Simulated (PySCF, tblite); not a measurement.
# C₃H₆BBrO₂: geometry, infrared bands and NMR shifts

What infrared bands and NMR shifts should C₃H₆BBrO₂ (`BrC[C@@H]1COBO1`) show?

Computed with tblite 0.8.0 and PySCF 2.14.0, with density-fitted response routines of our own, on a single molecule in the gas phase. Atoms are numbered from 0 throughout.

### 1 The molecule as given

13 atoms, charge 0, multiplicity 1; geometry from: force field or distance geometry start.

Bonds of the start (Å): Br0–C1 1.95, C1–C2 1.49, C2–C3 1.50, C3–O4 1.40, O4–B5 1.47, B5–O6 1.48, O6–C2 1.42, C1–H7 1.11, C1–H8 1.12, C2–H9 1.13, C3–H10 1.12, C3–H11 1.11, B5–H12 1.19.

### 2 Relaxing the molecule with GFN2-xTB

The job: settings as JSON, then the geometry in Å.

```
{"job": {"kind": "relax", "xc": "GFN2-xTB", "basis": "xTB"}, "charge": 0, "multiplicity": 1}
Br     1.864700    -1.887300     0.945100
C      1.628700    -0.185700     0.029600
C      0.216200     0.238800     0.255000
C     -0.803600    -0.717700    -0.296700
O     -1.829200     0.045700    -0.866400
B     -1.540600     1.392600    -0.353900
O     -0.063900     1.435500    -0.459200
H      2.366200     0.557800     0.411800
H      1.843900    -0.355800    -1.054900
H     -0.036500     0.431200     1.337300
H     -0.323800    -1.361200    -1.077700
H     -1.262300    -1.381700     0.468400
H     -2.064200     1.788300     0.643800
```

Started as:

```sh
> OMP_NUM_THREADS=1 python probes_run.py task.json out
```

One launch serves the whole session: the jobs run in the order shown.

Output:

```text
step      E/eV     max force
  0    -624.43648    3.232
  1    -624.75974    1.656
  2    -624.91858    1.380
  3    -625.01583    1.182
  4    -625.17952    1.345
  5    -625.29890    1.338
  6    -625.51089    1.956
  7    -625.68042    2.154
  8    -625.88764    1.557
  9    -626.06898    1.170
 10    -626.13807    0.756
 11    -626.20783    0.950
 12    -626.27316    0.747
 13    -626.30871    0.502
 14    -626.33053    0.480
 15    -626.35706    0.513
 16    -626.38065    0.431
 17    -626.40200    0.431
 18    -626.41664    0.389
 19    -626.42955    0.429
 20    -626.44042    0.342
 21    -626.44982    0.228
 22    -626.45782    0.210
 23    -626.46549    0.295
 24    -626.47202    0.262
 25    -626.47654    0.174
 26    -626.47942    0.167
 27    -626.48255    0.220
 28    -626.48729    0.265
 29    -626.49372    0.255
 30    -626.50107    0.300
 31    -626.50923    0.305
 32    -626.51778    0.293
 33    -626.52469    0.249
 34    -626.53193    0.211
 35    -626.53980    0.235
 36    -626.54614    0.208
 37    -626.55111    0.174
 38    -626.55492    0.241
 39    -626.55752    0.199
 40    -626.56019    0.097
 41    -626.56111    0.060
 42    -626.56166    0.053
 43    -626.56220    0.049
 44    -626.56267    0.052
 45    -626.56298    0.035
 46    -626.56318    0.032
 47    -626.56334    0.032
 48    -626.56361    0.034
 49    -626.56391    0.038
 50    -626.56417    0.033
 51    -626.56435    0.034
 52    -626.56453    0.036
 53    -626.56473    0.028
 54    -626.56495    0.032
 55    -626.56513    0.033
 56    -626.56528    0.030
 57    -626.56546    0.035
 58    -626.56567    0.029
 59    -626.56588    0.036
 60    -626.56608    0.042
 61    -626.56628    0.040
 62    -626.56649    0.032
 63    -626.56668    0.032
 64    -626.56683    0.032
 65    -626.56694    0.026
 66    -626.56704    0.027
 67    -626.56712    0.027
 68    -626.56718    0.026
 69    -626.56724    0.023
 70    -626.56731    0.026
 71    -626.56740    0.024
 72    -626.56747    0.019
 73    -626.56752    0.012
 74    -626.56754    0.010
```

The steps of the relaxation: (not every step is listed)

| step | energy from step 0 (eV) | largest force (eV/Å) |
| --- | --- | --- |
| 0 | 0.0000 | 3.2323 |
| 1 | -0.3233 | 1.6557 |
| 2 | -0.4821 | 1.3799 |
| 3 | -0.5794 | 1.1816 |
| 4 | -0.7430 | 1.3446 |
| 5 | -0.8624 | 1.3384 |
| 6 | -1.0744 | 1.9564 |
| 7 | -1.2439 | 2.1536 |
| 8 | -1.4512 | 1.5569 |
| 14 | -1.8940 | 0.4801 |
| 20 | -2.0039 | 0.3420 |
| 26 | -2.0429 | 0.1674 |
| 32 | -2.0813 | 0.2933 |
| 38 | -2.1184 | 0.2410 |
| 44 | -2.1262 | 0.0519 |
| 50 | -2.1277 | 0.0334 |
| 56 | -2.1288 | 0.0305 |
| 62 | -2.1300 | 0.0322 |
| 68 | -2.1307 | 0.0257 |
| 69 | -2.1308 | 0.0233 |
| 70 | -2.1308 | 0.0265 |
| 71 | -2.1309 | 0.0241 |
| 72 | -2.1310 | 0.0193 |
| 73 | -2.1310 | 0.0121 |
| 74 | -2.1311 | 0.0100 |

Close pairs (by a distance rule), those that changed most:

| bond | before (Å) | after (Å) | change (Å) |
| --- | --- | --- | --- |
| B5–O6 | 1.481 | 1.363 | -0.118 |
| O4–B5 | 1.470 | 1.352 | -0.117 |
| C2–C3 | 1.503 | 1.550 | +0.047 |
| B5–H12 | 1.194 | 1.159 | -0.035 |
| C1–C2 | 1.492 | 1.524 | +0.032 |
| C2–H9 | 1.128 | 1.098 | -0.030 |
| C1–H8 | 1.119 | 1.090 | -0.028 |
| C1–H7 | 1.115 | 1.089 | -0.025 |

The end geometry stands in the next job.

### 3 Vibrational analysis with GFN2-xTB

The job: settings as JSON, then the geometry in Å.

```
{"job": {"kind": "ir", "xc": "GFN2-xTB", "basis": "xTB"}, "charge": 0, "multiplicity": 1}
Br     2.287938    -1.854674     0.317746
C      1.581378    -0.085616    -0.021918
C      0.189341     0.054741     0.581386
C     -0.873997    -0.832782    -0.114049
O     -1.779772     0.080610    -0.697095
B     -1.392808     1.339983    -0.392208
O     -0.260463     1.378246     0.364842
H      2.268617     0.631360     0.425890
H      1.555501     0.053913    -1.102894
H      0.233181    -0.127536     1.662881
H     -0.443206    -1.461441    -0.900369
H     -1.413497    -1.469082     0.593157
H     -1.956601     2.292766    -0.735098
```

Output:

```text
mode    cm-1     km/mol
  1      73.5      6.62
  2      92.4      4.61
  3     162.2      5.04
  4     283.4      6.48
  5     380.5     11.26
  6     440.5     20.61
  7     658.6     19.00
  8     703.2      4.67
  9     750.9     11.94
 10     770.1     75.73
 11     845.3      2.25
 12     887.2      1.60
 13     902.9      2.16
 14    1005.9     12.68
 15    1018.8      4.78
 16    1061.8     31.06
 17    1096.8     11.83
 18    1133.3    225.53
 19    1136.7      9.12
 20    1171.4    217.58
 21    1188.2      7.56
 22    1220.3     12.40
 23    1265.4     53.04
 24    1297.5     39.08
 25    1320.7      2.06
 26    1435.5      5.45
 27    1473.2      2.19
 28    2755.2    105.17
 29    2903.3     26.20
 30    2928.6     31.56
 31    2953.2     22.42
 32    2992.3      8.17
 33    3002.8      3.34
```

Which atoms move in the most intense modes:

| cm⁻¹ | km/mol | atoms |
| --- | --- | --- |
| 770 | 75.7 | H12 67 %, B5 30 % |
| 1062 | 31.1 | C2 22 %, O6 18 %, C3 17 %, O4 17 % |
| 1133 | 225.5 | B5 36 %, O6 29 %, C2 10 % |
| 1171 | 217.6 | B5 42 %, O4 25 %, C3 13 % |
| 1265 | 53.0 | H9 56 %, C2 16 % |
| 1298 | 39.1 | H11 28 %, H10 20 %, H9 18 % |
| 2755 | 105.2 | H12 91 % |
| 2929 | 31.6 | H10 77 %, H11 13 % |

### 4 Nuclear shieldings: PBE0/pcSseg-1

Same as in step 3 but for these lines:

```diff
@@ -1,2 +1,2 @@
-{"job": {"kind": "ir", "xc": "GFN2-xTB", "basis": "xTB"}, "charge": 0, "multiplicity": 1}
+{"job": {"kind": "nmr", "xc": "PBE0", "basis": "pcSseg-1"}, "charge": 0, "multiplicity": 1}
 Br     2.287938    -1.854674     0.317746
```

With the program's defaults for keys left out, this is: GIAO PBE0/pcSseg-1 NMR shielding, non-relativistic, gas phase.

Output:

```text
coarse grid: 53248 points
cycle   1  E = -2866.4231779945  dE = -1.433e-01  |g| = 1.007e+00  |ddm| = 3.259e+00
cycle   2  E = -2866.3097301254  dE =  1.134e-01  |g| = 1.156e+00  |ddm| = 1.213e+00
cycle   3  E = -2866.5229995719  dE = -2.133e-01  |g| = 2.211e-01  |ddm| = 8.877e-01
cycle   4  E = -2866.5309165295  dE = -7.917e-03  |g| = 3.404e-02  |ddm| = 1.238e-01
cycle   5  E = -2866.5309919483  dE = -7.542e-05  |g| = 9.485e-03  |ddm| = 2.580e-02
cycle   6  E = -2866.5310080260  dE = -1.608e-05  |g| = 2.875e-03  |ddm| = 1.178e-02
cycle   7  E = -2866.5310100927  dE = -2.067e-06  |g| = 7.597e-04  |ddm| = 3.112e-03
final grid: 112560 points
cycle   8  E = -2866.5310480864  dE =  1.931e-08  |g| = 9.015e-04  |ddm| = 2.010e-03
cycle   9  E = -2866.5310479157  dE =  1.707e-07  |g| = 1.217e-03  |ddm| = 1.631e-03
cycle  10  E = -2866.5310482686  dE = -3.529e-07  |g| = 1.290e-04  |ddm| = 9.835e-04
cycle  11  E = -2866.5310482710  dE = -2.358e-09  |g| = 1.110e-05  |ddm| = 1.088e-04
cycle  12  E = -2866.5310482710  dE = -2.819e-11  |g| = 7.572e-06  |ddm| = 1.587e-05
converged SCF energy = -2866.5310482710

GIAO shielding tensors (ppm)
atom      isotropic    diamagn.    paramagn.     s11        s22        s33       span
  0 Br    2423.661    3122.266    -698.605   2053.532   2186.984   3030.466    976.934
  1 C      140.518     246.381    -105.863    116.660    142.427    162.467     45.807
  2 C      106.544     246.678    -140.135     73.212     91.517    154.901     81.689
  3 C      112.308     248.233    -135.925     81.483    101.386    154.054     72.571
  4 O      196.174     391.713    -195.539     51.516    251.947    285.059    233.544
  5 B       72.793     199.128    -126.335     62.765     72.168     83.445     20.680
  6 O      169.560     393.425    -223.865     52.150    207.992    248.539    196.389
  7 H       27.905      28.485      -0.580     20.941     27.840     34.935     13.993
  8 H       28.632      29.475      -0.843     22.762     28.220     34.914     12.152
  9 H       26.997      30.445      -3.448     22.980     28.133     29.877      6.898
 10 H       27.299      29.968      -2.670     21.729     27.996     32.171     10.443
 11 H       27.090      29.527      -2.437     22.411     27.544     31.316      8.905
 12 H       27.789      29.729      -1.941     25.145     26.138     32.083      6.938
```

Run time: 32 s. Hardware: 1 thread of Arm Neoverse V1, shared host; peak memory 0.85 GiB.

The references, computed at this level on geometries of the same kind, shield at (ppm): ¹H TMS 31.72, ¹³C TMS 186.9, ¹⁷O H2O 336.1, ¹¹B BF3·OEt2 100.1, ⁷⁹Br HBr 2622. Their shielding less the atom's gives the shift. The references are single molecules in the gas phase, so shifts against H2O, NH3, PH3, H3PO4 or CFCl3 are not on the usual liquid scales and can be off by tens of ppm.

| atoms | environment | σ (ppm) | δ (ppm) | δ scaled to CDCl3 |
| --- | --- | --- | --- | --- |
| C2 | sp3 CH bonded to O | 106.5 | 80.4 | 76.5 |
| C3 | sp3 CH2 bonded to O | 112.3 | 74.6 | 70.9 |
| C1 | sp3 CH2 bonded to Br | 140.5 | 46.4 | 28.5 |
| H9 | hydrogen on an sp3 CH bonded to O | 27.00 | 4.72 | 4.56 |
| H11 | hydrogen on an sp3 CH2 bonded to O | 27.09 | 4.63 | 4.47 |
| H10 | hydrogen on an sp3 CH2 bonded to O | 27.30 | 4.42 | 4.27 |
| H12 | hydrogen on a boron bonded to 2 O, in a 5-membered ring | 27.79 | 3.93 | – |
| H7 | hydrogen on an sp3 CH2 bonded to Br | 27.91 | 3.81 | 3.70 |
| H8 | hydrogen on an sp3 CH2 bonded to Br | 28.63 | 3.09 | 3.01 |
| Br0 | bromine bonded to C | 2424 | 198 | – |
| O6 | oxygen bonded to C, B, in a 5-membered ring | 169.6 | 166.5 | – |
| O4 | oxygen bonded to C, B, in a 5-membered ring | 196.2 | 139.9 | – |
| B5 | boron bonded to 2 O, H, in a 5-membered ring | 72.8 | 27.3 | – |

The scaled column applies a straight-line fit of computed shieldings to shifts measured in CDCl3, with any fitted terms for Cl, Br or S neighbours (root-mean-square error 0.16 ppm for H, 1.9 ppm for C).

Charges from the same density, by scheme (e):

| atoms | Mulliken | IAO | Hirshfeld | ESP fit |
| --- | --- | --- | --- | --- |
| Br0 | -0.17 | -0.06 | -0.03 | -0.04 |
| C1 | -0.15 | -0.30 | -0.05 | -0.91 |
| C2 | -0.02 | 0.07 | 0.04 | 0.45 |
| C3 | 0.10 | -0.08 | 0.00 | 0.06 |
| O4 | -0.48 | -0.40 | -0.18 | -0.46 |
| B5 | 0.47 | 0.36 | 0.21 | 0.60 |
| O6 | -0.48 | -0.41 | -0.18 | -0.50 |

Mayer bond orders: Br0–C1 1.00, C1–C2 0.98, C2–C3 1.02, C3–O4 0.89, O4–B5 1.18, B5–O6 1.14, O6–C2 0.88.

Ring of atoms C2, C3, O4, B5, O6: NICS(0) -5.8, NICS(1) -2.6, NICS(1)zz -4.5 ppm (means of both faces).

Orbitals, density, ELF and potential are computed afterwards from the orbital file.

Frontier orbitals at PBE0/pcSseg-1, with the share of their density that lies nearest to each atom:

| orbital | energy (eV) | lies on |
| --- | --- | --- |
| HOMO | -8.23 | Br0 53 %; O4, O6 about 11 % each |
| LUMO | -0.15 | Br0 45 %; C1 27 %; H7, H8 about 6 % each |

ELF in a plane through or near 6 of the atoms.

Ten even steps from '0' (0.00) to '9' (1.00):
```
0000000000000000000000000000
0000000000000000000000000000
0000000000000000000000000000
0000000000000000000000000000
0000000046400001000034200000
0000000399820034300499940000
0000000399940067633999992000
0001210178642057862999994000
0024663253636225635499993000
0046887675278421123157650000
0157835436433663378720000000
0146726726101643752852000000
0023642267103622678864000000
0001467887104764426752000000
0000135664001345300100000000
0000012330000012100000000000
0000000000000000000000000000
0000000000000000000000000000
0000000000000000000000000000
0000000000000000000000000000
```
The map spans 11.0 Å across and 9.1 Å up, centred on the molecule. Atoms in the plane (x, y in Å): Br0 (-2.9, -0.6), C1 (-1.4, 0.6), C3 (0.4, -1.1), O4 (1.7, -0.7), B5 (1.9, 0.6), H12 (2.9, 1.2).

log10 of the density (e/Å³) in the same plane.

Ten even steps from ' ' (-4.0) to '@' (2.6):
```
                                                        
                                                        
                                                        
              ....::::........................          
            ..::------::::::::----::::::::::::....      
          ..::--======------======------==----::....    
      ..::::--==++++++++====++++++++++++++++==--::..    
....::::----====++****++++==++****++++******++--::..    
....::--======++++**%%**++++++++++**##****++==--::..    
..::--====++++++++********++++++++++**++++++==--::..    
..::--==++**%%##**++++++++++++++++******++==--::..      
..::--==++##@@@@**++====++++******####**++==--..        
..::--==++**##****++====++**####********====::..        
  ::----==++++++++========++****++++++====--::          
  ..::::----======--------==++++====----::::            
    ....::--------::::::----====----::::..              
    ........::::::......::::::::::::..                  
  ..........            ............                    
  ........                                              
..........                                              
```
The map spans 11.0 Å across and 9.1 Å up, centred on the molecule. Atoms in the plane (x, y in Å): Br0 (-2.9, -0.6), C1 (-1.4, 0.6), C3 (0.4, -1.1), O4 (1.7, -0.7), B5 (1.9, 0.6), H12 (2.9, 1.2).

On the surface of density 0.002 e/bohr³ the electrostatic potential runs from -1.18 V near O4 to 1.22 V near H8.

### 5 Summary of results

| quantity | value |
| --- | --- |
| strongest single infrared mode (GFN2-xTB) | 1133 cm⁻¹, 226 km/mol |
| zero-point energy (GFN2-xTB) | 59.1 kcal/mol |
| ¹³C shifts against TMS (PBE0/pcSseg-1) | 80.4, 74.6, 46.4 ppm |
| ¹H shifts against TMS (PBE0/pcSseg-1) | 4.72, 4.63, 4.42, 3.93, 3.81, 3.09 ppm |
| ⁷⁹Br shifts against HBr (PBE0/pcSseg-1) | 198 ppm |
| ¹⁷O shifts against H2O (PBE0/pcSseg-1) | 166.5, 139.9 ppm |
| ¹¹B shifts against BF3·OEt2 (PBE0/pcSseg-1) | 27.3 ppm |
| surface potential, least and greatest | -1.18 V and 1.22 V |

**Reading.** Over 74 steps the energy fell by 2.131 eV; of the close pairs, B5–O6 changed most, 1.481 to 1.363 Å. No mode is imaginary among the 33: a minimum at this level. Unscaled tight-binding wavenumbers are off by several per cent, some by more. Its intensities can rank the bands wrongly. C1 stands next to heavy halogen, whose spin-orbit shielding this run leaves out, so the computed shift lies too far downfield, most of all for carbon beside Br or I. The most deshielded carbon is C2 (sp3 CH bonded to O), at 80.4 ppm: deshielded by the electronegative neighbour. H9 (hydrogen on an sp3 CH bonded to O) lies farthest downfield among hydrogen, at 4.72 ppm; its carbon carries O, hence the downfield position. At PBE0/pcSseg-1: The largest span, 977 ppm, is at Br0, where the paramagnetic term is -699 ppm. Spin-orbit coupling is left out, which matters for shieldings and couplings at and beside the heavy atoms.
